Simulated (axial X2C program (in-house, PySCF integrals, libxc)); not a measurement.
# TeAl: bond curves with and without spin–orbit coupling, part 2 of 2

Computed with an in-house X2C program for linear molecules on PySCF integrals; all-electron X2C, Te dyall-cv3z, Al dyall-v3z. Earlier steps stand in the parts before.

### 9 PBE0, 2c

State followed: Ω = 1/2 (excess of +ω over −ω: ω = 1/2). The scan is laid around 2.406 Å, a first estimate of the minimum, and this SCF restarts from the orbitals of the search.

Output at 2.406 Å:

```text
two-component X2C + atomic mean field  PBE0
basis functions 173  fitting functions 938  grid points 5082
iter        total energy     max residual
   1      -7033.369237652     3.38e-01
   2      -7033.375601586     9.33e-04
   3      -7033.375602453     4.17e-04
   4      -7033.375604011     2.99e-04
   5      -7033.375605901     4.43e-05
   6      -7033.375605942     1.22e-05
   7      -7033.375605952     8.13e-06
   8      -7033.375605959     4.28e-06
   9      -7033.375605962     1.48e-06
  10      -7033.375605962     4.57e-07
converged
one-electron -9948.98664507  Coulomb 2966.80014851  exact exchange -48.21011041  xc functional -147.58625187  nuclear repulsion 148.67988137  atomic mean-field constant -4.07262849
```

Along the bond, energies from the lowest point:

| R (Å) | E (eV) | μ (D) | HOMO (eV) | LUMO (eV) | iterations |
| --- | --- | --- | --- | --- | --- |
| 2.093 | 0.8136 | 2.16 | -6.59 | -3.70 | 12 |
| 2.189 | 0.3198 | 2.39 | -6.54 | -3.86 | 12 |
| 2.262 | 0.1176 | 2.55 | -6.43 | -3.97 | 12 |
| 2.334 | 0.0200 | 2.69 | -6.33 | -4.06 | 12 |
| 2.406 | 0.0000 | 2.81 | -6.24 | -4.14 | 10 |
| 2.490 | 0.0440 | 2.94 | -6.16 | -4.22 | 14 |
| 2.574 | 0.1342 | 3.03 | -6.10 | -4.27 | 14 |
| 2.683 | 0.2834 | 3.09 | -5.99 | -4.29 | 14 |
| 2.815 | 0.4754 | 3.15 | -5.82 | -4.23 | 14 |
| 3.007 | 0.7609 | 3.70 | -5.55 | -4.03 | 14 |

Dipoles are positive if Al is the positive end.

Outer spinors at the reference distance:

```
   ω  occupied  ε (eV)              atomic character     λ mixture
 1/2       yes  -16.66  73% Te s, 10% Al p, 10% Al s        100% σ
-1/2       yes  -16.27  73% Te s, 10% Al p, 10% Al s        100% σ
 1/2       yes  -10.15   50% Al s, 39% Te p, 7% Te s        100% σ
-1/2       yes   -9.34   46% Al s, 42% Te p, 7% Te s   99% σ, 1% π
 1/2       yes   -7.05  47% Te p, 32% Al p, 16% Al s  72% σ, 28% π
-1/2       yes   -6.78   75% Te p, 15% Al p, 5% Al d   93% π, 7% σ
 1/2       yes   -6.54   67% Te p, 23% Al p, 4% Al s  72% π, 28% σ
 3/2       yes   -6.31   75% Te p, 19% Al p, 5% Al d        100% π
-3/2       yes   -6.24   76% Te p, 18% Al p, 5% Al d        100% π
-1/2        no   -4.14  37% Al p, 34% Te p, 24% Al s   94% σ, 6% π
-1/2        no   -2.02   77% Al p, 11% Te p, 6% Al d        100% π
 3/2        no   -1.96   73% Al p, 15% Te p, 7% Al d        100% π
 1/2        no   -1.63   78% Al p, 12% Te p, 6% Te d        100% π
```

PBE0 fields in the half plane through the axis: z from -2.4 to 4.8 Å across, distance from the axis 0.15 to 2.25 Å upwards; Te lies at z = 0 and Al at z = 2.406 Å; the ELF is damped to zero where the density is low.

log10 density (e/bohr³). Ten even steps from ' ' (-4.26 ) to '@' (1.83 ):
```
    ......::::::::::::::::::::::::..........      
    ....::::------------::::::::::::::::::....    
  ....::::----------------------------::::::....  
....::::----============------------------::::....
..::::----====++++++==================------::::..
..::----====++++**++++++================----::::..
..::----==++**######**++++====++**++======----::::
..::--====++**%%@@%%**++++==++##%%##++====----::::
```

ELF. Ten even steps from ' ' (0.00 ) to '@' (0.99 ):
```
        ..::==========--::::........::::..        
      ..--++**********++==--::::--==++++++==::    
    ..--++**##########**++======++##%%%%%%%%**::  
    ::==**##%%%%########****++++**%%@@@@@@@@%%**::
  ..--++######++++++**####****====**@@@@@@@@@@%%++
  ::==**##**--::::::--++####--      ==@@@@@@@@@@##
  ::==****==::**##**::--**++  --##==  ##@@@@@@@@%%
  ::==****--==++##++==::**==..%%--%%..==@@@@@@@@@@
```

No constants are quoted: the dipole of the solution doesn't run smoothly along the scan, a sign that its character may change, so the fit is set aside.

### 10 HF, 2c

Output at 2.406 Å:

```text
two-component X2C + atomic mean field  HF
basis functions 173  fitting functions 938  grid points 5082
iter        total energy     max residual
   1      -7030.419685313     2.34e-01
   2      -7030.443867132     5.19e-03
   3      -7030.444984051     2.66e-03
   4      -7030.445248356     1.74e-03
   5      -7030.445370121     9.02e-04
   6      -7030.445448971     6.75e-04
   7      -7030.445494065     6.37e-04
   8      -7030.445535465     5.75e-04
   9      -7030.445598528     4.42e-04
  10      -7030.445642832     2.99e-04
  11      -7030.445666335     1.80e-04
  12      -7030.445682637     9.19e-05
  13      -7030.445686963     4.11e-05
  14      -7030.445687633     2.71e-05
  15      -7030.445687828     1.97e-05
  16      -7030.445687883     1.15e-05
  17      -7030.445687898     4.90e-06
  18      -7030.445687901     1.83e-06
  19      -7030.445687901     1.08e-06
converged
one-electron -9947.92180838  Coulomb 2965.79913451  exact exchange -192.93026691  xc functional 0.00000000  nuclear repulsion 148.67988137  atomic mean-field constant -4.07262849
```

No constants are quoted: the dipole of the solution doesn't run smoothly along the scan, a sign that its character may change, so the fit is set aside.

### 11 TPSSh, 2c

Output at 2.406 Å:

```text
two-component X2C + atomic mean field  TPSSh
basis functions 173  fitting functions 938  grid points 5082
iter        total energy     max residual
   1      -7033.567206295     1.64e-01
   2      -7033.568289712     3.88e-03
   3      -7033.567956554     3.65e-03
   4      -7033.568145258     3.60e-03
   5      -7033.568434206     5.32e-04
   6      -7033.568437815     1.55e-04
   7      -7033.568438764     5.40e-05
   8      -7033.568438941     1.89e-05
   9      -7033.568438968     4.16e-06
  10      -7033.568438969     1.48e-06
converged
one-electron -9948.43222139  Coulomb 2966.23185697  exact exchange -19.28240686  xc functional -176.69292056  nuclear repulsion 148.67988137  atomic mean-field constant -4.07262849
```

Re = 2.389 Å, ωe = 378 cm⁻¹, ωexe = 2.04 cm⁻¹, Be = 0.1322 cm⁻¹, De = 3.06 eV, μ = 2.73 D.

### 12 Correlated methods, 2c

Correlated methods: 19 electrons correlated (frozen shells, counted by type: Te 4 s, 3 p, 1 d; Al 2 s, 1 p), 219 virtual spinors in MP2, 110 natural virtuals in coupled cluster.

Output of the correlated part at 2.406 Å:

```text
correlated 19  virtual 219  natural virtual 110  E(MP2) -0.674161011  MP2 remainder -0.035373642
iter   CCSD correlation   residual
   1     -0.587999869   1.61e-01
   2     -0.604798763   6.33e-02
   3     -0.607380521   2.87e-02
   4     -0.607141885   1.10e-02
   5     -0.607428752   5.04e-03
   6     -0.607479568   2.80e-03
   7     -0.607469201   1.93e-03
   8     -0.607504851   1.39e-03
   9     -0.607470931   9.24e-04
  10     -0.607486099   4.50e-04
  11     -0.607482310   2.03e-04
  12     -0.607486771   9.30e-05
  13     -0.607487112   4.23e-05
  14     -0.607487146   1.90e-05
  15     -0.607487452   8.57e-06
  16     -0.607487553   3.79e-06
  17     -0.607487553   1.90e-06
(T) -0.021093273  T1 0.0279  D1 0.0612  max T2 0.061
```

MP2: No constants are quoted: the dipole of the HF reference doesn't run smoothly along the scan, a sign that its character may change, so the fit is set aside.

CCSD: No constants are quoted: the dipole of the HF reference doesn't run smoothly along the scan, a sign that its character may change, so the fit is set aside.

CCSD(T): No constants are quoted: the dipole of the HF reference doesn't run smoothly along the scan, a sign that its character may change, so the fit is set aside.

### 13 A higher determinant, 2c

State: Ω = 3/2 (excess of +ω over −ω: ω = 3/2).

Output at the reference distance:

```text
two-component X2C + atomic mean field  PBE0
basis functions 173  fitting functions 938  grid points 5082
iter        total energy     max residual
   1      -7033.352919446     3.05e-01
   2      -7033.359548241     8.17e-04
   3      -7033.359551691     2.54e-04
   4      -7033.359552109     2.25e-04
   5      -7033.359552527     1.67e-05
   6      -7033.359552531     2.94e-06
   7      -7033.359552531     8.42e-07
converged
one-electron -9948.15317499  Coulomb 2966.00148384  exact exchange -48.21770649  xc functional -147.59740777  nuclear repulsion 148.67988137  atomic mean-field constant -4.07262849
```

| R (Å) | E above the lowest PBE0 point (eV) |
| --- | --- |
| 2.093 | 2.263 |
| 2.189 | 1.420 |
| 2.262 | 0.977 |
| 2.334 | 0.657 |
| 2.406 | 0.437 |
| 2.490 | 0.277 |
| 2.574 | 0.197 |
| 2.683 | 0.182 |
| 2.815 | 0.257 |

No constants are quoted: too few points lie around the minimum for a second fit to confirm the first.

### 14 The 2c curves together

Energy (eV) of the followed determinant, 2c, from each level's lowest point:

| R (Å) | PBE0 (dipole not smooth) | HF (dipole not smooth) | MP2 (HF's dipole not smooth) | CCSD (HF's dipole not smooth) | CCSD(T) (HF's dipole not smooth) | TPSSh |
| --- | --- | --- | --- | --- | --- | --- |
| 2.093 | 0.814 | 0.889 | 0.740 | n/a | n/a | 0.817 |
| 2.189 | 0.320 | 0.383 | 0.251 | 0.369 | 0.360 | 0.320 |
| 2.262 | 0.118 | 0.173 | 0.064 | 0.145 | 0.137 | 0.116 |
| 2.334 | 0.020 | 0.062 | 0.000 | 0.036 | 0.027 | 0.018 |
| 2.406 | 0.000 | 0.015 | 0.042 | 0.000 | 0.000 | 0.000 |
| 2.490 | 0.044 | 0.000 | 0.191 | 0.026 | 0.047 | 0.049 |
| 2.574 | 0.134 | 0.008 | 0.326 | 0.088 | 0.131 | 0.149 |
| 2.683 | 0.283 | 0.057 | 0.455 | 0.177 | 0.243 | 0.318 |
| 2.815 | 0.475 | 0.172 | 0.611 | n/a | n/a | 0.541 |
| 3.007 | 0.761 | 0.411 | 0.883 | n/a | n/a | 0.840 |

The whole job took 8.5 min on 1 thread of AMD EPYC 7B13 (Zen 3), shared host; peak memory 1.7 GiB.

### 15 Results

This closing draws on all 2 parts.

Lowest determinant that the search found at its distance, spin-free: M_S = 1/2, Λ = 0 (beyond closed shells: σα).

Lowest determinant that the search found at its distance, 2c: Ω = 1/2 (excess of +ω over −ω: ω = 1/2).

```json
{"Hamiltonian": "spin-free", "level": "PBE0", "Re (Å)": "2.376", "ωe (cm⁻¹)": "394", "De (eV)": "3.16", "μ (D)": "2.98"}
{"Hamiltonian": "spin-free", "level": "HF", "Re (Å)": "2.390", "ωe (cm⁻¹)": "358", "De (eV)": "1.67", "μ (D)": "3.92"}
{"Hamiltonian": "spin-free", "level": "MP2", "Re (Å)": "2.348", "ωe (cm⁻¹)": "446", "De (eV)": "3.19", "μ (D)": "n/a"}
{"Hamiltonian": "spin-free", "level": "CCSD", "Re (Å)": "2.384", "ωe (cm⁻¹)": "381", "De (eV)": "2.81", "μ (D)": "n/a"}
{"Hamiltonian": "spin-free", "level": "CCSD(T)", "Re (Å)": "2.384", "ωe (cm⁻¹)": "396", "De (eV)": "2.99", "μ (D)": "n/a"}
{"Hamiltonian": "spin-free", "level": "TPSSh", "Re (Å)": "2.377", "ωe (cm⁻¹)": "396", "De (eV)": "3.23", "μ (D)": "2.87"}
{"Hamiltonian": "2c", "level": "TPSSh", "Re (Å)": "2.389", "ωe (cm⁻¹)": "378", "De (eV)": "3.06", "μ (D)": "2.73"}
```

Dipoles are positive if Al is the positive end. No constants: 2c PBE0 (the dipole of the solution doesn't run smoothly along the scan, a sign that its character may change, so the fit is set aside); 2c HF (the dipole of the solution doesn't run smoothly along the scan, a sign that its character may change, so the fit is set aside); 2c MP2 (the dipole of the HF reference doesn't run smoothly along the scan, a sign that its character may change, so the fit is set aside); 2c CCSD (the dipole of the HF reference doesn't run smoothly along the scan, a sign that its character may change, so the fit is set aside); 2c CCSD(T) (the dipole of the HF reference doesn't run smoothly along the scan, a sign that its character may change, so the fit is set aside).

Time per point (s) on 1 thread of AMD EPYC 7B13 (Zen 3), shared host (2c runs); the times are rough: TPSSh 0.92.

At TPSSh, going from spin-free to two-component changes Re by +12 mÅ, ωe by -4.4 %; at least one of these shifts is too large to ignore. De moves by -0.17 eV; both De rest on single-determinant atoms, which can miss part of an open shell's spin–orbit lowering.

De refers to Te + Al, each in the lowest determinant found, which need not be this curve's own limit. Each curve is one determinant whose occupation by symmetry is held fixed; it was picked as the lowest of a PBE0 search that is not exhaustive. De is counted from the lowest determinant-based energies of the atoms at the same level, without counterpoise correction. Density functionals use the spin component along the axis (collinear). CCSD and (T) use frozen natural virtuals with an MP2 correction for the truncation. The meta-GGAs lack a current-density term, which matters for open shells with orbital currents, atoms included.
